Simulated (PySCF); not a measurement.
# C₆H₆OP₂: runs on many settings

Which settings matter for C₆H₆OP₂ (`C=C/P=P/c1ccco1`), and how do bad ones show?

Computed with PySCF 2.14.0, with density-fitted response routines of our own, on a single molecule in the gas phase. Atoms count from 0, in the outputs and in this text.

## Step 1: The starting structure

15 atoms, charge 0, multiplicity 1; geometry from: GFN2-xTB.

Bonds of the start (Å): C0–C1 1.33, C1–P2 1.80, P2–P3 2.04, P3–C4 1.78, C4–C5 1.38, C5–C6 1.41, C6–C7 1.36, C7–O8 1.34, O8–C4 1.36, C0–H9 1.08, C0–H10 1.08, C1–H11 1.08, C5–H12 1.07, C6–H13 1.07, C7–H14 1.07.

## Step 2: Shielding tensors: PBE0/pcSseg-1

Job settings and geometry (Å):

```
{"job": {"kind": "nmr", "xc": "PBE0", "basis": "pcSseg-1"}, "charge": 0, "multiplicity": 1}
C      4.226545    -0.235641    -0.021249
C      3.040379    -0.114596    -0.609701
P      1.507301    -0.118901     0.338883
P      0.227062     0.104669    -1.237374
C     -1.331428     0.110232    -0.367854
C     -1.728632     0.009044     0.945951
C     -3.133532     0.088976     0.938580
C     -3.497535     0.232689    -0.368963
O     -2.422020     0.246551    -1.160946
H      5.147362    -0.233927    -0.582011
H      4.316863    -0.341173     1.047568
H      2.971427    -0.009706    -1.685744
H     -1.083510    -0.106978     1.793260
H     -3.787533     0.045783     1.785317
H     -4.457163     0.330966    -0.837627
```

With the program's defaults for keys left out, this is: GIAO PBE0/pcSseg-1 NMR shielding, non-relativistic, gas phase.

Started as:

```
$ OMP_NUM_THREADS=1 python probes_run.py task.json out
```

The driver reads the jobs from task.json and runs them one after another.

Output:

```text
coarse grid: 14576 points
cycle   1  E = -989.3237560994  dE =  1.614e+00  |g| = 4.647e-01  |ddm| = 3.985e+00
cycle   2  E = -989.2947566881  dE =  2.900e-02  |g| = 5.902e-01  |ddm| = 7.981e-01
cycle   3  E = -989.3688136031  dE = -7.406e-02  |g| = 1.063e-01  |ddm| = 5.161e-01
cycle   4  E = -989.3709199021  dE = -2.106e-03  |g| = 6.836e-02  |ddm| = 2.232e-01
cycle   5  E = -989.3725276640  dE = -1.608e-03  |g| = 1.661e-02  |ddm| = 1.068e-01
cycle   6  E = -989.3725883326  dE = -6.067e-05  |g| = 7.425e-03  |ddm| = 2.362e-02
cycle   7  E = -989.3726006102  dE = -1.228e-05  |g| = 2.182e-03  |ddm| = 7.998e-03
cycle   8  E = -989.3726017800  dE = -1.170e-06  |g| = 3.380e-04  |ddm| = 2.154e-03
final grid: 134544 points
cycle   9  E = -989.4372031932  dE = -2.413e-05  |g| = 1.162e-02  |ddm| = 3.384e-02
cycle  10  E = -989.4371599532  dE =  4.324e-05  |g| = 1.864e-02  |ddm| = 2.092e-02
cycle  11  E = -989.4372303110  dE = -7.036e-05  |g| = 2.594e-03  |ddm| = 1.405e-02
cycle  12  E = -989.4372320435  dE = -1.732e-06  |g| = 4.163e-04  |ddm| = 2.967e-03
cycle  13  E = -989.4372320729  dE = -2.945e-08  |g| = 2.713e-04  |ddm| = 8.645e-04
cycle  14  E = -989.4372320985  dE = -2.557e-08  |g| = 5.888e-05  |ddm| = 4.364e-04
cycle  15  E = -989.4372320996  dE = -1.148e-09  |g| = 1.495e-05  |ddm| = 9.157e-05
cycle  16  E = -989.4372320997  dE = -4.684e-11  |g| = 6.274e-06  |ddm| = 1.893e-05
converged SCF energy = -989.4372320997

GIAO shielding tensors (ppm)
atom      isotropic    diamagn.    paramagn.     s11        s22        s33       span
  0 C       46.049     251.409    -205.360    -66.603     45.157    159.593    226.196
  1 C       29.850     263.886    -234.036    -83.317     18.194    154.672    237.989
  2 P     -194.770     970.847   -1165.617  -1049.368     18.281    446.778   1496.146
  3 P     -188.868     968.534   -1157.401  -1098.164     91.589    439.971   1538.135
  4 C       17.508     262.879    -245.371    -59.769     20.115     92.177    151.946
  5 C       68.008     253.340    -185.332    -14.372     57.694    160.702    175.074
  6 C       67.892     257.485    -189.593    -20.441     63.159    160.958    181.399
  7 C       32.504     250.997    -218.492    -51.841     42.822    106.532    158.373
  8 O       14.390     398.510    -384.121   -135.084    -64.437    242.690    377.774
  9 H       24.901      26.730      -1.830     21.948     24.404     28.351      6.403
 10 H       25.258      31.042      -5.784     22.079     24.367     29.328      7.249
 11 H       23.576      31.553      -7.977     20.538     22.526     27.663      7.125
 12 H       23.379      33.501     -10.122     20.256     23.426     26.456      6.200
 13 H       24.861      30.669      -5.807     22.924     25.759     25.900      2.976
 14 H       23.835      28.350      -4.515     21.265     24.887     25.354      4.089
```

Wall time 36 s (1 thread of Arm Neoverse V2, shared host); peak memory 0.86 GiB.

The references, computed at this level on geometries of the same kind, shield at (ppm): 1H TMS 31.72, 13C TMS 186.9, 17O H2O 336.1, 31P H3PO4 318.4. Their shielding less the atom's gives the shift. The references are single molecules in the gas phase, so shifts against H2O, NH3, PH3, H3PO4 or CFCl3 are not on the usual liquid scales and can be off by tens of ppm.

```csv
atoms,environment,σ (ppm),δ (ppm),δ scaled to CDCl3
C4,substituted aromatic carbon next to the ring oxygen,17.5,169.4,163.4
C1,alkene CH,29.8,157.1,151.4
C7,aromatic CH next to the ring oxygen,32.5,154.4,148.8
C0,terminal =CH2 carbon,46.0,140.9,135.6
C6,aromatic CH,67.9,119.0,114.3
C5,aromatic CH,68.0,118.9,114.1
H12,hydrogen on an aromatic CH,23.38,8.34,7.97
H11,hydrogen on an alkene CH,23.58,8.14,7.78
H14,hydrogen on an aromatic CH next to the ring oxygen,23.83,7.88,7.54
H13,hydrogen on an aromatic CH,24.86,6.86,6.57
H9,hydrogen on a terminal =CH2 carbon,24.90,6.82,6.53
H10,hydrogen on a terminal =CH2 carbon,25.26,6.46,6.19
P2,"phosphorus bonded to C, P",-194.8,513.1,–
P3,"phosphorus bonded to C, P",-188.9,507.2,–
O8,aromatic ring oxygen,14.4,321.7,–
```

The scaled column applies a straight-line fit of computed shieldings to shifts measured in CDCl3 (root-mean-square error 0.16 ppm for H, 1.9 ppm for C).

Charges from the same density, by scheme (e):

```csv
atoms,Mulliken,IAO,Hirshfeld,ESP fit
C0,-0.12,-0.28,-0.08,-0.57
C1,-0.48,-0.33,-0.11,0.24
P2,0.16,0.13,0.04,-0.19
P3,0.25,0.17,0.04,-0.17
C4,-0.09,-0.06,-0.02,0.40
C5,-0.11,-0.19,-0.08,-0.19
C6,-0.15,-0.22,-0.08,-0.34
C7,0.17,0.02,0.02,-0.03
O8,-0.36,-0.22,-0.06,-0.20
```

Mayer bond orders: C0–C1 1.90, C1–P2 1.03, P2–P3 1.67, P3–C4 1.03, C4–C5 1.46, C5–C6 1.32, C6–C7 1.54, C7–O8 1.12, O8–C4 1.01.

Ring of atoms C4, C5, C6, C7, O8: NICS(0) -10.5, NICS(1) -9.8, NICS(1)zz -25.2 ppm (means of both faces).

Orbitals, density, ELF and potential are computed afterwards from the orbital file.

Frontier orbitals at PBE0/pcSseg-1, with the share of their density that lies nearest to each atom:

```csv
orbital,energy (eV),lies on
HOMO,-6.18,"P2 24 %; P3 16 %; C4, C7 about 13 % each"
LUMO,-2.83,"P2, P3 about 34 % each; C0 7 %"
```

ELF in a plane through or near 15 of the atoms.

Values, 10 rows by 14 columns:
```
0.00 0.00 0.00 0.00 0.00 0.00 0.00 0.00 0.00 0.00 0.00 0.00 0.00 0.00
0.00 0.00 0.00 0.00 0.00 0.00 0.00 0.00 0.00 0.00 0.00 0.00 0.00 0.00
0.00 0.00 0.01 0.65 0.00 0.53 0.39 0.02 0.96 0.01 0.72 0.14 0.00 0.00
0.00 0.00 0.17 1.00 0.06 0.94 0.95 0.11 0.99 0.48 1.00 0.90 0.00 0.00
0.00 0.01 0.56 0.26 0.25 0.16 0.37 0.03 0.39 0.87 0.50 0.07 0.00 0.00
0.00 0.15 1.00 0.49 0.75 0.62 0.88 0.54 0.23 0.12 0.52 0.26 0.00 0.00
0.00 0.01 0.93 0.06 0.98 0.08 0.15 0.15 0.44 0.53 0.68 1.00 0.01 0.00
0.00 0.00 0.00 0.06 0.99 0.03 0.89 0.82 0.13 0.90 0.10 0.97 0.00 0.00
0.00 0.00 0.00 0.00 0.03 0.02 0.84 0.75 0.00 0.17 0.00 0.00 0.00 0.00
0.00 0.00 0.00 0.00 0.00 0.00 0.02 0.02 0.00 0.00 0.00 0.00 0.00 0.00
```
The map spans 15.6 Å across and 8.6 Å up, centred on the molecule. Atoms in the plane (x, y in Å): C0 (-4.2, 0.3), C1 (-3.1, -0.4), P2 (-1.5, 0.5), P3 (-0.3, -1.2), C4 (1.3, -0.5), C5 (1.8, 0.8), C6 (3.2, 0.7), C7 (3.5, -0.6), O8 (2.3, -1.3), H9 (-5.2, -0.2), H10 (-4.2, 1.4), H11 (-3.1, -1.5), H12 (1.2, 1.7), H13 (3.9, 1.5), H14 (4.4, -1.2).

log10 of the density (e/Å³) in the same plane.

Ten even steps from ' ' (-4.0) to '@' (2.0):
```
                                                        
                                                        
                    ......  ..............              
          ..::....::::::::::::----::::::::::..          
        ..------::::------::--======----==--::..        
      ..--==++==--====++==--==++**++==++++++--::        
      ::--++**++====++**++====**##******##**==::        
    ..--==**##**++++******++==**####**####**==::        
    ::--++**##**++**##@@**++==++##%%##@@**++--::        
    ::==**##@@##****##@@**++++**##****##**++--::        
    ::==**##**##%%##************%%****####++==--..      
    ::==++******##************##%%##**##%%**++--..      
    ..--======**##**++++##@@******##%%######++==..      
      ::----==++##**==++**%%**++**##%%******++--..      
      ....::--==++++==++******++++****++==++==--..      
            ::--------==++++++==========----::..        
            ..::::::::--======--::----::......          
                ......::------::........                
                      ..::::::..                        
                        ..                              
```
The map spans 15.6 Å across and 8.6 Å up, centred on the molecule. Atoms in the plane (x, y in Å): C0 (-4.2, 0.3), C1 (-3.1, -0.4), P2 (-1.5, 0.5), P3 (-0.3, -1.2), C4 (1.3, -0.5), C5 (1.8, 0.8), C6 (3.2, 0.7), C7 (3.5, -0.6), O8 (2.3, -1.3), H9 (-5.2, -0.2), H10 (-4.2, 1.4), H11 (-3.1, -1.5), H12 (1.2, 1.7), H13 (3.9, 1.5), H14 (4.4, -1.2).

On the surface of density 0.002 e/bohr³ the electrostatic potential runs from -0.73 V near O8 to 1.23 V near H14.

## Step 3: Ultraviolet spectrum: PBE0/def2-SVPD

The job, as its differences from that of step 2:

```diff
@@ -1,2 +1,2 @@
-{"job": {"kind": "nmr", "xc": "PBE0", "basis": "pcSseg-1"}, "charge": 0, "multiplicity": 1}
+{"job": {"kind": "uv", "xc": "PBE0", "basis": "def2-SVPD", "nstates": 6, "ntriplets": 2}, "charge": 0, "multiplicity": 1}
 C      4.226545    -0.235641    -0.021249
```

With the program's defaults for keys left out, this is: TDDFT PBE0/def2-SVPD, vertical, gas phase, core orbitals frozen in the response.

Output:

```text
coarse grid: 14576 points
cycle   1  E = -988.9165028112  dE =  1.536e+00  |g| = 4.352e-01  |ddm| = 8.071e+00
cycle   2  E = -988.8901174513  dE =  2.639e-02  |g| = 5.574e-01  |ddm| = 1.597e+00
cycle   3  E = -988.9595188484  dE = -6.940e-02  |g| = 9.533e-02  |ddm| = 8.052e-01
cycle   4  E = -988.9611845371  dE = -1.666e-03  |g| = 6.252e-02  |ddm| = 3.557e-01
cycle   5  E = -988.9625797504  dE = -1.395e-03  |g| = 1.653e-02  |ddm| = 1.640e-01
cycle   6  E = -988.9626470974  dE = -6.735e-05  |g| = 6.723e-03  |ddm| = 4.249e-02
cycle   7  E = -988.9626572870  dE = -1.019e-05  |g| = 1.963e-03  |ddm| = 1.524e-02
cycle   8  E = -988.9626583003  dE = -1.013e-06  |g| = 3.051e-04  |ddm| = 4.337e-03
final grid: 134544 points
cycle   9  E = -989.0872341024  dE = -2.496e-05  |g| = 1.080e-02  |ddm| = 1.435e-01
cycle  10  E = -989.0871951308  dE =  3.897e-05  |g| = 1.722e-02  |ddm| = 3.833e-02
cycle  11  E = -989.0872593674  dE = -6.424e-05  |g| = 2.413e-03  |ddm| = 2.549e-02
cycle  12  E = -989.0872609022  dE = -1.535e-06  |g| = 3.591e-04  |ddm| = 5.495e-03
cycle  13  E = -989.0872609261  dE = -2.392e-08  |g| = 2.346e-04  |ddm| = 1.241e-03
cycle  14  E = -989.0872609459  dE = -1.979e-08  |g| = 5.059e-05  |ddm| = 6.026e-04
cycle  15  E = -989.0872609468  dE = -8.977e-10  |g| = 1.505e-05  |ddm| = 1.632e-04
converged SCF energy = -989.0872609468

Static polarisability (au): isotropic 148.156, principal 73.672 111.486 259.311

Singlet excitations
state   eV       nm        f      main configurations
  1   3.0154    411.2   0.36344   H->L 0.97
  2   3.1439    394.4   0.00001   H-1->L 1.00
  3   4.4812    276.7   0.01274   H-2->L 0.90
  4   4.9324    251.4   0.00856   H-3->L 0.94
  5   5.0852    243.8   0.00539   H-4->L 0.97
  6   5.1815    239.3   0.12712   H->L+1 0.69, H-5->L 0.24

Triplet excitations (Tamm-Dancoff, eV): 1.4811 2.3979
```

Run time: 50 s. Hardware: 1 thread of Arm Neoverse V2, shared host; peak memory 0.97 GiB.

Frontier orbitals and where they lie:

```csv
orbital,eV,atoms
HOMO−3,-8.56,"C5 27 %, C6 24 %, O8 24 %"
HOMO−2,-7.92,"C4 19 %, P3 18 %, C7 15 %"
HOMO−1,-7.18,"P2 43 %, P3 38 %, C1 7 %"
HOMO,-6.13,"P2 22 %, P3 16 %, C7 12 %"
LUMO,-2.75,"P3 32 %, P2 30 %, C0 8 %"
LUMO+1,-0.04,"C1 25 %, C0 19 %, P2 18 %"
LUMO+2,0.15,"C7 16 %, C4 15 %, O8 13 %"
```

With each of the 6 states as a Gaussian band of 0.4 eV half-width at 1/e, the curve within the window shown has maxima at 411 nm (ε 15,000), 240 nm (ε 5,600) L/(mol cm). Beyond the last state computed it falls off for lack of states. The curve at chosen wavelengths:

```
 nm  ε (L/mol/cm)
226          3068
237          5490
249          4606
260          2460
272          1122
283           634
295           343
306           184
318           176
329           455
341          1353
352          2991
364          5716
375          8725
387         11833
398         13853
410         14711
421         14251
433         12707
444         10750
456          8462
467          6501
479          4683
490          3361
502          2275
513          1558
```

Leading natural transition orbitals of singlet state 1: the hole lies on P2 19 %; C4, C7 about 16 % each; C5 12 %; the particle on P2, P3 about 35 % each.

Further results of this job:

```csv
property,computed
dipole moment (D),1.11
polarisability (Å³),21.95
HOMO–LUMO gap (eV),3.38
−ε(HOMO) (eV),6.13
```

[end of part 1 of 2]
